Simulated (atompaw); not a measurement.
# Pseudopotential generation for nickel: PAW (atompaw), PBE

Task: generate the file, and judge it by its logarithmic derivatives, its ghosts and its cutoff.

Program: atompaw 4.2.0.5. Reference atom: PBE, scalar-relativistic, spherical and spin-unpolarised. All values are calculated.

### 1 Settings

The settings as typed:

```
element                 : nickel (Ni, Z = 28)
type                    : PAW
frozen core             : [Ne] 3s2
valence charge          : 16
reference configuration : 3p6 3d8 4s2 4p0
partial waves           : 4s (bound): rc 1.70 bohr; 4s channel at 0.05 Ry: rc 1.75 bohr; 3p (bound): rc 1.15 bohr; 4p (bound, empty): rc 1.75 bohr; 3d (bound): rc 1.75 bohr; 3d channel at 0.3 Ry: rc 1.45 bohr
local potential         : troulliermartins scheme with l = 3 at -0.5 Ry, radius 1.20 bohr
core correction         : smooth core density matched at 1.65 bohr
augmentation charge     : besselshape compensation charge, radius 1.60 bohr; PAW radius 1.75 bohr; waves and projectors: custom rrkj vanderbiltortho
```

### 2 Generation

Ni.input

```
Ni 28
GGA-PBE scalarrelativistic loggrid 1500 logderivrange -7 5 301
4 4 3 0 0 0
4 1 0
3 2 8
0 0 0
c
c
c
v
c
v
v
v
2
1.75 1.60 1.20 1.65
y
0.05
n
n
y
0.3
n
custom rrkj vanderbiltortho besselshape
3 -0.5 troulliermartins
1.70
1.75
1.15
1.75
1.75
1.45
PWSCFOUT
UPFDX 0.0125d0 UPFXMIN -7.d0 UPFZMESH 28.d0
END
```

On the command line:

```sh
$ atompaw < Ni.input > Ni.log
```

Output in the file Ni (summary file):

```text
 Completed calculations for Ni (AE)

 Exchange-correlation type: GGA, Perdew-Burke-Ernzerhof

 Radial integration grid is logarithmic 
 r0 =   2.9784097E-04 h =   8.3395472E-03   n =      1500 rmax =   8.0000000E+01

 Scalar relativistic calculation

 AEatom converged in  44 iterations
   nz     =  28.00
   delta  =       6.976683904586E-17

 All Electron Orbital energies:         
  n  l      occupancy      energy
  1  0      2.0000000E+00 -6.0358607E+02
  2  0      2.0000000E+00 -7.2163318E+01
  3  0      2.0000000E+00 -8.1627107E+00
  4  0      2.0000000E+00 -4.1475541E-01
  2  1      6.0000000E+00 -6.2083048E+01
  3  1      6.0000000E+00 -5.2469208E+00
  4  1      0.0000000E+00 -9.0035740E-02
  3  2      8.0000000E+00 -6.5223644E-01

 Total energy
   Total                    :    -3041.07438344092498

 ---
 Completed calculations for Ni (SC)

 Exchange-correlation type: GGA, Perdew-Burke-Ernzerhof

 Radial integration grid is logarithmic 
 r0 =   2.9784097E-04 h =   8.3395472E-03   n =      1500 rmax =   8.0000000E+01

 Scalar relativistic calculation

 SCatom converged in   2 iterations
   nz     =  28.00
   delta  =       9.612850972526E-17

 Valence Electron Orbital energies:         
  n  l      occupancy      energy
   4  0      2.0000000E+00 -4.1475541E-01
   3  1      6.0000000E+00 -5.2469208E+00
   4  1      0.0000000E+00 -9.0035740E-02
   3  2      8.0000000E+00 -6.5223644E-01

 Total energy
   Total                    :    -3041.07438344475031
   Valence                  :     -348.54392382711580

 PAW parameters: 
       lmax =            2
         rc =    1.7547879651229439     
        irc =         1042
   rc_shape =    1.6009492044809870     
    rc_vloc =    1.2056165681042470     
    rc_core =    1.6552648040048541     
   Vloc: Norm-conserving Troullier-Martins with l= 3;e=  -5.0000E-01
   Projector type: RRKJ pseudization + Vanderbilt ortho.
   Bessel compensation charge shape zeroed at   1.6009E+00

 Number of basis functions     6
 No.   n  nodes  l      Energy         Cp coeff         Occ
  1    4    3    0   -0.4147554E+00  0.3419886E+03  0.2000000E+01
  2  999    4    0    0.5000000E-01  0.8009478E+02  0.0000000E+00
  3    3    1    1   -0.5246921E+01  0.1042320E+01  0.6000000E+01
  4    4    2    1   -0.9003574E-01  0.1452668E+02  0.0000000E+00
  5    3    0    2   -0.6522364E+00 -0.2781788E+01  0.8000000E+01
  6  999    1    2    0.3000000E+00 -0.2155267E+00  0.0000000E+00

 Eigenvalues of overlap operator (in the basis of projectors):
    1        2.89230366E-01
    2        6.49662714E-01
    3        1.50533900E+00
    4        3.90280688E+01
    5        1.91374178E+04
    6        2.34316076E+04

 Orbital leakage outside PAW augmentation regions
   orb  is_core?  %out_of_sphere
   1 0    T           0.00
   2 0    T           0.00
   3 0    T           0.39
   4 0    F          84.50
   2 1    T           0.00
   3 1    F           1.03
   4 1    F          95.97
   3 2    F          10.58

 Summary of PAW energies
   Total valence energy     :   -348.55699803469111
   Smooth energy            :     31.71357930711981
   One center               :   -380.27057734181091
   Smooth kinetic           :     64.12201163394808
   Vloc energy              :    -35.49126077906392
   Smooth exch-corr         :    -13.26783294543546
   One-center xc            :   -113.18656208640094
```

Wall time 9.8 s (1 thread of Intel Xeon Platinum 8488C, shared host).

Partial waves on a coarse radial grid (AE all-electron, PS pseudo):

| r (bohr) | 4s AE | 4s PS |
| --- | --- | --- |
| 0.067 | -0.0094 | -0.0032 |
| 0.135 | 0.1501 | -0.0058 |
| 0.202 | 0.1463 | -0.0070 |
| 0.269 | 0.0435 | -0.0063 |
| 0.337 | -0.0828 | -0.0032 |
| 0.404 | -0.1852 | 0.0029 |
| 0.471 | -0.2495 | 0.0122 |
| 0.538 | -0.2743 | 0.0250 |
| 0.606 | -0.2653 | 0.0418 |
| 0.673 | -0.2308 | 0.0621 |
| 0.740 | -0.1786 | 0.0861 |
| 0.808 | -0.1145 | 0.1139 |
| 0.875 | -0.0454 | 0.1445 |
| 0.942 | 0.0256 | 0.1779 |
| 1.010 | 0.0967 | 0.2141 |
| 1.077 | 0.1643 | 0.2515 |
| 1.144 | 0.2278 | 0.2899 |
| 1.212 | 0.2876 | 0.3294 |
| 1.279 | 0.3415 | 0.3680 |
| 1.346 | 0.3902 | 0.4058 |
| 1.413 | 0.4338 | 0.4420 |
| 1.481 | 0.4730 | 0.4766 |
| 1.548 | 0.5068 | 0.5080 |
| 1.615 | 0.5361 | 0.5363 |
| 1.683 | 0.5615 | 0.5615 |
| 1.750 | 0.5826 | 0.5826 |

### 3 Logarithmic derivatives

Taken from the files of the generation run. The phase is arctan(r·u′/u) with u = r·R, unwrapped, with energies in Ry. A pole is an energy at which the radial function vanishes at the test radius. The pseudo phase is shifted by a multiple of π to meet the all-electron one at the reference energy. Levels narrower than the energy grid can be missing from the poles. The last column is the largest difference on the grid between −1 and +1 Ry.

| channel | radius (bohr) | reference (Ry) | poles AE | poles PS | window around the reference with phases within 0.05 rad (Ry) | largest difference near zero (rad) |
| --- | --- | --- | --- | --- | --- | --- |
| s | 1.75 | -0.41 | none | none | the whole range | 0.000 |
| p | 1.75 | -0.09 | -5.06 | -5.06, 4.04 | below 1.2 | 0.018 |
| d | 1.75 | -0.65 | -0.12 | -0.12 | below 3.1 | 0.001 |

Phases (rad) along the scan:

| E (Ry) | p AE | p PS | d AE | d PS |
| --- | --- | --- | --- | --- |
| -7.00 | 1.306 | 1.300 | 1.359 | 1.358 |
| -6.52 | 1.275 | 1.269 | 1.351 | 1.350 |
| -6.04 | 1.210 | 1.202 | 1.343 | 1.341 |
| -5.56 | 0.832 | 0.817 | 1.333 | 1.332 |
| -5.08 | -1.553 | -1.555 | 1.322 | 1.321 |
| -4.60 | -1.720 | -1.723 | 1.308 | 1.307 |
| -4.12 | -1.773 | -1.777 | 1.292 | 1.291 |
| -3.64 | -1.806 | -1.810 | 1.273 | 1.272 |
| -3.16 | -1.834 | -1.838 | 1.247 | 1.246 |
| -2.68 | -1.862 | -1.866 | 1.211 | 1.210 |
| -2.20 | -1.892 | -1.895 | 1.155 | 1.154 |
| -1.72 | -1.926 | -1.929 | 1.050 | 1.049 |
| -1.24 | -1.968 | -1.970 | 0.750 | 0.750 |
| -0.76 | -2.020 | -2.022 | -0.675 | -0.675 |
| -0.28 | -2.091 | -2.091 | -1.485 | -1.485 |
| 0.20 | -2.189 | -2.189 | -1.677 | -1.677 |
| 0.68 | -2.334 | -2.341 | -1.773 | -1.773 |
| 1.16 | -2.561 | -2.599 | -1.845 | -1.845 |
| 1.64 | -2.914 | -3.045 | -1.914 | -1.916 |
| 2.12 | -3.373 | -3.641 | -1.994 | -2.000 |
| 2.60 | -3.791 | -4.111 | -2.098 | -2.115 |
| 3.08 | -4.076 | -4.393 | -2.249 | -2.295 |
| 3.56 | -4.256 | -4.575 | -2.489 | -2.615 |
| 4.04 | -4.375 | -4.714 | -2.879 | -3.174 |
| 4.52 | -4.457 | -4.845 | -3.398 | -3.789 |
| 5.00 | -4.518 | -4.997 | -3.843 | -4.173 |

### 4 Plane-wave convergence, by spherical Bessel functions

A separate test, outside the generator: the pseudo-atom's Hamiltonian at the reference potential is diagonalised in spherical Bessel functions j_l(qr) that vanish at 20 bohr, with q² up to the cutoff.

All-electron valence levels (Ry): 4s -0.4148, 3p -5.2469, 4p -0.0900, 3d -0.6522. The lowest levels of each channel (Ry) by cutoff; the last column sums, over occupied levels, occupation times the distance from the level at 400 Ry. A positive value at high cutoff is not a bound level.

| cutoff (Ry) | s #1 | s #2 | p #1 | p #2 | d #1 | f #1 | Σ f·Δε (mRy) |
| --- | --- | --- | --- | --- | --- | --- | --- |
| 8 | -0.4887 | -0.0020 | -0.0876 | 0.0495 | 0.0317 | 0.1128 | 36575.5 |
| 15 | -29.4685 | -0.4144 | -0.0898 | 0.0491 | -0.4466 | 0.1128 | 32587.9 |
| 25 | -33.5417 | -0.4147 | -3.3571 | -0.0900 | -0.6352 | 0.1128 | 11475.6 |
| 40 | -33.7218 | -0.4148 | -5.1281 | -0.0900 | -0.6519 | 0.1128 | 715.9 |
| 50 | -33.9051 | -0.4148 | -5.2326 | -0.0900 | -0.6521 | 0.1128 | 86.9 |
| 70 | -34.5501 | -0.4148 | -5.2457 | -0.0900 | -0.6522 | 0.1128 | 7.3 |
| 100 | -34.8483 | -0.4148 | -5.2466 | -0.0900 | -0.6522 | 0.1128 | 1.6 |
| 110 | -34.8488 | -0.4148 | -5.2467 | -0.0900 | -0.6522 | 0.1128 | 0.9 |
| 140 | -34.8556 | -0.4148 | -5.2468 | -0.0900 | -0.6522 | 0.1128 | 0.5 |
| 400 | -34.8594 | -0.4148 | -5.2469 | -0.0900 | -0.6522 | 0.1128 | 0.0 |

The sum stays within 10 mRy from 70 Ry and within 1 mRy from 110 Ry. The sum leaves out empty levels, which can need more. Ghost test: ghost state, bound below the all-electron valence or empty levels of the same l: s at -474.3 eV.

### 5 Summary of results

| quantity | value |
| --- | --- |
| cutoffs for 10 and 1 mRy, occupied levels | 70 Ry and 110 Ry |
| bound ghosts | s at -474.29 eV |
| largest phase difference near zero energy, channels read | 0.018 rad |
| lowest eigenvalue of the overlap (Bessel basis) | 0.040 (s) |
| share of valence orbitals outside the PAW sphere | 4s 84 %, 3p 1 %, 4p 96 %, 3d 11 % |
| UPF file | written |

In words: It has a bound ghost (s), a state that the atom doesn't have, and that rules the file out. By its cutoff, 70 Ry for the looser tolerance, it is of middling hardness. The slowest occupied level is 3p: taken alone it needs 90 Ry to come within 1 mRy, against 35 Ry for 3d. Near zero energy the phases of the channels with partial waves agree within 0.018 rad. All of this concerns the isolated atom, not yet a solid.
